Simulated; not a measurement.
**AcI2 (CdI2 type): response to moved atoms and strain**

How does AcI2 (CdI2 type) push back when it is distorted? Each run changes the relaxed cell in one way. This structure was made by substitution into a known type, so it needn't be the compound's stable form.

Program: an electronic-structure code. Level of theory: DFT PBEsol, scalar-relativistic, plane waves, PAW. These are calculated values, not measurements.

## (1) Starting point

It takes space group P-3m1 (No. 164, trigonal). Conventional cell: a = 4.312 Å, b = 4.312 Å, c = 10.371 Å, α = 90.00°, β = 90.00°, γ = 120.00°. Around Ac (site symmetry -3m) lie 6 I at 3.31 Å. Around I (site symmetry 3m) lie 3 Ac at 3.31 Å.

Coordinates:

```xyz
3
Lattice="4.3120 0.0000 0.0000 -2.1560 3.7343 0.0000 0.0000 0.0000 10.3706" Properties=species:S:1:pos:R:3 pbc="T T T"
Ac    0.0000    0.0000    0.0000
I     0.0000    2.4896    2.1752
I     2.1560    1.2448    8.1954
```

An earlier run at PBEsol left this cell at 55.664 Å³/atom and 0.01 GPa (8×8×4 mesh).

The changes: atom 2 (I) moved 0.05 Å along y; strain e5 = +0.01, atoms carried along.

## (2) Atom 2 (I) moved 0.05 Å along y

input.yaml

```yaml
crystal:
  lattice:
    - [4.3120309605, 0.0, 0.0]
    - [-2.1560154803, 3.7343283537, 0.0]
    - [0.0, 0.0, 10.3706268378]
  atoms:
    - { symbol: Ac, position: [0.0, 0.0, 0.0] }
    - { symbol: I, position: [0.3400279776, 0.6800559553, 0.2097507732] }
    - { symbol: I, position: [0.6666666667, 0.3333333333, 0.7902492268] }
basis:
  ecutwfc: 600
  ecutrho_ratio: 5
kpoints:
  mp_grid: { grid: [8, 8, 4] }
hamiltonian:
  xc: pbesol
scf:
  occupations: { method: gaussian, width: 0.05 }
output:
  forces: true
  stress: true
  eigenvalues: true
```

The program printed, shortened:

```text
Warning: RAYON_NUM_THREADS=4 ignored (pool sized by the plan → 4); use --threads N
[...]
Pseudopotentials: kind: paw
Pseudopotential: Ac, paw, valence charge 21, recommended cutoff 590 eV (normal), Ac.paw
Pseudopotential: I, paw, valence charge 17, recommended cutoff 420 eV (normal), I.paw
Functional definition: PBEsol
[...]
Crystal: 3 atoms, lattice volume = 166.993 Å³
Basis set: ecut = 600 eV, 5579 PW (Γ), exchange–correlation on 80×80×192 points (8 copies of the dense FFT grid, shifted against one another)
Bands: 33, of which v1, the nominal top of the filled ones, is band 28 counted from 1 (27 counted from 0)
Symmetry: 2 space group operations
Space group: Cm (ITA 8), of the structure as read, at distance tolerance 5.5e-5 Å
k-points: 78 of 256 (time reversal used)
[...]
SCF iter   1: F=—  HF=-30727.082649 eV  |F-HF|=—  |Δ(HF+E_count)|=         —  Δρ=1.13e-2  dr2=6.57e-1  ethr=3.10e-3  ⟨swp⟩=15.2  Hψ=16273  notcnv=0
[...]
SCF iter   8: F=-30726.933819 eV  HF=-30726.933819 eV  |F-HF|=1.43e-8  |Δ(HF+E_count)|=   6.57e-8  Δρ=3.69e-6  dr2=2.88e-8  ethr=1.82e-10  ⟨swp⟩=17.8  Hψ=15111  notcnv=0
[...]
SCF converged after 8 iterations
Free energy (F): -30726.933819 eV
[...]
E sigma→0 (E₀):  -30726.930829 eV
Entropy (-TS):   -0.005979 eV (-1.993 meV/atom)
Fermi energy:    6.114632 eV
[...]
--- Forces (eV/Å), atoms counted from 1 ---
  atom   1  Ac    -0.00000000     0.11168839    -0.00645942
  atom   2  I      0.00000000    -0.11140940     0.01128689
  atom   3  I      0.00000000    -0.00027963    -0.00485393
[...]
--- Stress (GPa, compression-positive) ---
        0.193080       0.000000       0.000000
        0.000000      -0.149157      -0.232006
        0.000000      -0.232007       0.009577
  P = ⅓ Tr σ = 0.0178 GPa (0.178 kbar)
--- Band table (eV; the first three rows and the last of 78) ---
[...]
```

It took 21 s on 4 threads of an x86-64 CPU, shared host; peak memory 1.1 GiB.

Result: volume 55.664 Å³/atom, pressure 0.02 GPa, a metal on this mesh.

Forces on the atoms, as numbers:

| atom | x (eV/Å) | y (eV/Å) | z (eV/Å) |
| --- | --- | --- | --- |
| Ac1 | 0.000 | 0.112 | -0.006 |
| I2 | 0.000 | -0.111 | 0.011 |
| I3 | 0.000 | 0.000 | -0.005 |

## (3) Strain e5 = +0.01, atoms carried along

input.yaml

```yaml
crystal:
  lattice:
    - [4.3120309605, 0.0, 0.0215601548]
    - [-2.1560154803, 3.7343283537, -0.0107800774]
    - [0.0518531342, 0.0, 10.3706268378]
  atoms:
    - { symbol: Ac, position: [0.0, 0.0, 0.0] }
    - { symbol: I, position: [0.3333333333, 0.6666666667, 0.2097507732] }
    - { symbol: I, position: [0.6666666667, 0.3333333333, 0.7902492268] }
basis:
  ecutwfc: 600
  ecutrho_ratio: 5
kpoints:
  mp_grid: { grid: [8, 8, 4] }
hamiltonian:
  xc: pbesol
scf:
  occupations: { method: gaussian, width: 0.05 }
output:
  forces: true
  stress: true
  eigenvalues: true
```

The program printed, shortened:

```text
Warning: RAYON_NUM_THREADS=4 ignored (pool sized by the plan → 4); use --threads N
[...]
[... 4 set-up lines as earlier in the session ...]
[...]
Crystal: 3 atoms, lattice volume = 166.989 Å³
Basis set: ecut = 600 eV, 5601 PW (Γ), exchange–correlation on 80×80×192 points (8 copies of the dense FFT grid, shifted against one another)
Bands: 33, of which v1, the nominal top of the filled ones, is band 28 counted from 1 (27 counted from 0)
[... 1 set-up line as earlier in the session ...]
Space group: P-1 (ITA 2), of the structure as read, at distance tolerance 5.5e-5 Å
k-points: 132 of 256
[...]
SCF iter   1: F=—  HF=-30727.084260 eV  |F-HF|=—  |Δ(HF+E_count)|=         —  Δρ=1.13e-2  dr2=6.56e-1  ethr=3.10e-3  ⟨swp⟩=15.2  Hψ=27546  notcnv=0
[...]
SCF iter   8: F=-30726.935548 eV  HF=-30726.935548 eV  |F-HF|=1.02e-8  |Δ(HF+E_count)|=   6.83e-8  Δρ=2.94e-6  dr2=2.33e-8  ethr=1.82e-10  ⟨swp⟩=17.7  Hψ=25062  notcnv=0
[...]
SCF converged after 8 iterations
Free energy (F): -30726.935548 eV
[...]
E sigma→0 (E₀):  -30726.932548 eV
Entropy (-TS):   -0.005999 eV (-2.000 meV/atom)
Fermi energy:    6.114567 eV
[...]
--- Forces (eV/Å), atoms counted from 1 ---
  atom   1  Ac     0.00000000     0.00000000     0.00000000
  atom   2  I     -0.05008052    -0.00069629     0.00584796
  atom   3  I      0.05008052     0.00069629    -0.00584796
[...]
--- Stress (GPa, compression-positive) ---
        0.021310       0.149604      -0.208766
        0.149604       0.019964      -0.002157
       -0.208767      -0.002157      -0.000765
  P = ⅓ Tr σ = 0.0135 GPa (0.135 kbar)
--- Band table (eV; the first three rows and the last of 132) ---
[...]
```

Run time: 26 s. Hardware: 4 threads of an x86-64 CPU, shared host; peak memory 1.5 GiB.

In short: volume 55.663 Å³/atom, pressure 0.01 GPa, metallic.

Forces on the atoms, as numbers:

| atom | x (eV/Å) | y (eV/Å) | z (eV/Å) |
| --- | --- | --- | --- |
| I2 | -0.050 | -0.001 | 0.006 |
| I3 | 0.050 | 0.001 | -0.006 |

## (4) Results

| change | change of free energy (meV/atom) | largest force (eV/Å) | largest change of stress (GPa) |
| --- | --- | --- | --- |
| atom 2 (I) moved 0.05 Å along y | 0.94 | 0.112 | 0.23 |
| strain e5 = +0.01, atoms carried along | 0.36 | 0.050 | 0.21 |

Moving atom 2 by 0.05 Å meets a restoring force of 0.111 eV/Å along the move, a force constant of about 2.2 eV/Å². The strain e5 = +0.01 changes that stress component by -0.21 GPa (compression positive), a ratio of 21 GPa; that is a secant over a finite strain with the atoms carried along, not the elastic constant. Not one of these changes lowers the energy. Spin–orbit coupling, which matters for such heavy elements, is left out. Spin polarisation wasn't allowed in this run. No dispersion term is included, so distances between weakly bound layers or units are the least certain numbers.
